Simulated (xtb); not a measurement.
# GFN0-xTB run of C4H6SeSi (SMILES C#C/C=C\[SiH2][SeH])

Aim: the energy change on altering one bond length of C4H6SeSi at GFN0-xTB, from 2 runs. 

Program for the calculation: xtb 6.7.1.

14 further runs of the same task are left out: 14 set aside as unsound or not needed.

### Step 1. Starting point

C4H6SeSi has 12 atoms, charge 0, and is taken as a singlet. SMILES: `C#C/C=C\[SiH2][SeH]`. Geometry: a GFN2-xTB relaxation, a rough one for these elements and not checked as a minimum. This is one conformer, not always the lowest.

Bond lengths: C1–C2 1.202 Å, C2–C3 1.407 Å, C3–C4 1.337 Å, C4–Si5 1.880 Å, Si5–Se6 2.303 Å, C1–H7 1.049 Å, C3–H8 1.085 Å, C4–H9 1.082 Å, Si5–H10 1.457 Å, Si5–H11 1.463 Å, Se6–H12 1.435 Å. Some angles: C1–C2–C3 179.3°, C2–C3–C4 123.1°, C3–C4–Si5 123.7°, C4–Si5–Se6 110.7°, C2–C1–H7 179.7°, C2–C3–H8 115.1°, C4–C3–H8 121.8°, C3–C4–H9 118.2°, Si5–C4–H9 118.1°, C4–Si5–H10 113.5°.

### Step 2. Energy and gradient at GFN0-xTB

mol.xyz

```xyz
12

C     -0.05576     2.21660     1.29831
C     -0.70797     1.32798     0.81912
C     -1.47887     0.28464     0.27304
C     -0.98024    -0.62956    -0.56508
Si     0.80854    -0.64907    -1.14206
Se     2.22736    -1.06225     0.62415
H      0.51344     2.99448     1.71212
H     -2.51849     0.26771     0.58425
H     -1.64342    -1.40174    -0.93292
H      1.27529     0.64094    -1.63391
H      0.98713    -1.73209    -2.10963
H      1.57299    -2.25761     1.07261
```

Started as:

```bash
xtb mol.xyz --json --gfn 0 --grad > out.txt
```

Log:

```text
* xtb version 6.7.1
   ID    Z sym.   atoms
    1    6 C      1-4
    2   14 Si     5
    3   34 Se     6
    4    1 H      7-12

           -------------------------------------------------
          |                Calculation Setup                |
           -------------------------------------------------

          program call               : xtb mol.xyz --json --gfn 0 --grad
          coordinate file            : mol.xyz
          omp threads                :                     1

           -------------------------------------------------
          |                 G F N 0 - x T B                 |
           -------------------------------------------------

      * Hamiltonian:
        H0-scaling (s, p, d)           2.000000    2.486800    2.270000
        zeta-weighting                 1.000000
      * Dispersion:
        s8                             2.850000
        a1                             0.800000
        a2                             4.600000
        s9                             0.000000
      * Repulsion:
        kExp                           1.500000
        rExp                           1.000000
      * Coulomb:
        alpha                          0.000000
        third order                    atomic
        anisotropic                    false
      * Polar bond correction:
        rad-shift                      0.053700
        strength                      -0.012900
        en-exp                         3.484700
        en-scale                       0.509700

          ...................................................
          :                      SETUP                      :
          :.................................................:
          :  # basis functions                  48          :
          :  # atomic orbitals                  46          :
          :  # shells                           26          :
          :  # electrons                        32          :
          :  electronic temp.          300.0000000     K    :
          :  accuracy                    1.0000000          :
          :  -> integral cutoff          0.2500000E+02      :
          :  -> integral neglect         0.1000000E-07      :
          ...................................................
  Checking positiv definite overlap ...  done.

         #    Occupation            Energy/Eh            Energy/eV
      -------------------------------------------------------------
         1        2.0000           -0.7628796             -20.7590
       ...           ...                  ...                  ...
        10        2.0000           -0.4854837             -13.2107
        11        2.0000           -0.4759594             -12.9515
        12        2.0000           -0.4554012             -12.3921
        13        2.0000           -0.4409470             -11.9988
        14        2.0000           -0.4324907             -11.7687
        15        2.0000           -0.4233248             -11.5193
        16        2.0000           -0.4089402             -11.1278 (HOMO)
        17                         -0.3017756              -8.2117 (LUMO)
        18                         -0.2407910              -6.5523
        19                         -0.2181670              -5.9366
        20                         -0.2104279              -5.7260
        21                         -0.2012993              -5.4776
       ...                                ...                  ...
        46                          1.3627080              37.0812
      -------------------------------------------------------------
                  HL-Gap            0.1071645 Eh            2.9161 eV
             Fermi-level            0.0000000 Eh            0.0000 eV

 EHT (total)                   0 d,  0 h,  0 min,  0.003 sec
 EHT setup                      ...        0 min,  0.000 sec (  1.593%)
 Coordination number            ...        0 min,  0.000 sec (  1.534%)
 EEQ model density              ...        0 min,  0.000 sec (  1.472%)
 D4 Dispersion                  ...        0 min,  0.000 sec (  3.249%)
 Integral evaluation            ...        0 min,  0.001 sec ( 29.430%)
 Cholesky factorization         ...        0 min,  0.000 sec (  1.663%)
 Zeroth order Hamiltonian       ...        0 min,  0.000 sec ( 15.149%)
 Gradient calculation           ...        0 min,  0.001 sec ( 43.782%)

         :::::::::::::::::::::::::::::::::::::::::::::::::::::
         ::                     SUMMARY                     ::
         :::::::::::::::::::::::::::::::::::::::::::::::::::::
         :: total energy             -16.776177333851 Eh    ::
         :: gradient norm              0.027901676965 Eh/a0 ::
         :: HOMO-LUMO gap              2.916095616367 eV    ::
         ::.................................................::
         :: H0 energy                -17.002580395363 Eh    ::
         :: repulsion energy           0.300138701183 Eh    ::
         :: electrostat energy        -0.069505394579 Eh    ::
         :: -> Gsolv                   0.000000000000 Eh    ::
         ::    -> Gsasa                0.000000000000 Eh    ::
         ::    -> Gshift               0.000000000000 Eh    ::
         :: dispersion energy         -0.004230245092 Eh    ::
         :: short-range corr.          0.000000000000 Eh    ::
         :: add. restraining           0.000000000000 Eh    ::
         :: total charge              -0.000000000000 e     ::
         :::::::::::::::::::::::::::::::::::::::::::::::::::::

           -------------------------------------------------
          |                Property Printout                |
           -------------------------------------------------

    * Orbital Energies and Occupations

         #    Occupation            Energy/Eh            Energy/eV
      -------------------------------------------------------------
         1        2.0000           -0.7628796             -20.7590
       ...           ...                  ...                  ...
         4        2.0000           -0.6108590             -16.6223
         5        2.0000           -0.5920619             -16.1108
         6        2.0000           -0.5668652             -15.4252
         7        2.0000           -0.5475859             -14.9006
         8        2.0000           -0.5086263             -13.8404
         9        2.0000           -0.5011334             -13.6365
        10        2.0000           -0.4854837             -13.2107
        11        2.0000           -0.4759594             -12.9515
        12        2.0000           -0.4554012             -12.3921
        13        2.0000           -0.4409470             -11.9988
        14        2.0000           -0.4324907             -11.7687
        15        2.0000           -0.4233248             -11.5193
        16        2.0000           -0.4089402             -11.1278 (HOMO)
        17                         -0.3017756              -8.2117 (LUMO)
        18                         -0.2407910              -6.5523
        19                         -0.2181670              -5.9366
        20                         -0.2104279              -5.7260
        21                         -0.2012993              -5.4776
        22                         -0.1931348              -5.2555
        23                         -0.1525380              -4.1508
        24                         -0.1248598              -3.3976
        25                         -0.1185150              -3.2250
        26                         -0.1127372              -3.0677
        27                         -0.1061328              -2.8880
       ...                                ...                  ...
        46                          1.3627080              37.0812
      -------------------------------------------------------------
                  HL-Gap            0.1071645 Eh            2.9161 eV
             Fermi-level            0.0000000 Eh            0.0000 eV

     #   Z          covCN         q      C6AA      α(0)
     1   6          1.909    -0.262    39.663    10.159
     2   6          1.975     0.015    31.197     9.010
     3   6          2.904     0.001    29.518     8.880
     4   6          2.798    -0.384    41.338    10.499
     5  14          3.604     0.545   136.549    21.657
     6  34          1.796    -0.367   239.970    27.066
     7   1          0.928     0.185     1.177     1.696
     8   1          0.925     0.100     1.788     2.091
     9   1          0.925     0.161     1.320     1.796
    10   1          0.920    -0.059     4.325     3.252
    11   1          0.918    -0.083     4.996     3.496
    12   1          0.926     0.148     1.408     1.856

 Mol. C6AA /au·bohr⁶  :       3583.963616
 Mol. C8AA /au·bohr⁸  :     150470.831138
 Mol. α(0) /au        :        101.458536

Wiberg/Mayer (AO) data.
largest (>0.10) Wiberg bond orders for each atom

 ---------------------------------------------------------------------------
     #   Z sym  total        # sym  WBO       # sym  WBO       # sym  WBO
 ---------------------------------------------------------------------------
     1   6      3.969 --     2      2.804     7      0.968     4      0.136
     2   6      3.953 --     1      2.804     3      1.120
     3   6      3.979 --     4      1.815     2      1.120     8      0.949
     4   6      3.903 --     3      1.815     9      0.957     5      0.949
                             1      0.136
     5  14      3.849 --     6      0.977     4      0.949    10      0.881
                            11      0.880
     6  34      1.995 --     5      0.977    12      0.945
     7   1      0.985 --     1      0.968
     8   1      0.988 --     3      0.949
     9   1      0.991 --     4      0.957
    10   1      0.920 --     5      0.881
    11   1      0.918 --     5      0.880
    12   1      0.983 --     6      0.945
 ---------------------------------------------------------------------------

Topologies differ in total number of bonds
Writing topology from bond orders to xtbtopo.mol

 dipole moment from electron density (au)
     X       Y       Z
  -1.1484  -0.0889  -0.4398  total (Debye):    3.134

           -------------------------------------------------
          | TOTAL ENERGY              -16.776177333851 Eh   |
          | GRADIENT NORM               0.027901676965 Eh/α |
          | HOMO-LUMO GAP               2.916095616367 eV   |
           -------------------------------------------------

------------------------------------------------------------------------
------------------------------------------------------------------------
 total:
 * wall-time:     0 d,  0 h,  0 min,  0.010 sec
 *  cpu-time:     0 d,  0 h,  0 min,  0.010 sec
 * ratio c/w:     1.000 speedup
 SCF:
 * wall-time:     0 d,  0 h,  0 min,  0.003 sec
 *  cpu-time:     0 d,  0 h,  0 min,  0.003 sec
 * ratio c/w:     1.000 speedup
```

Standard error:

```text
normal termination of xtb
```

Run time: 0.022 s. Hardware: 1 thread of Arm Neoverse V2, shared host.

(Part 1 of 2 ends here.)
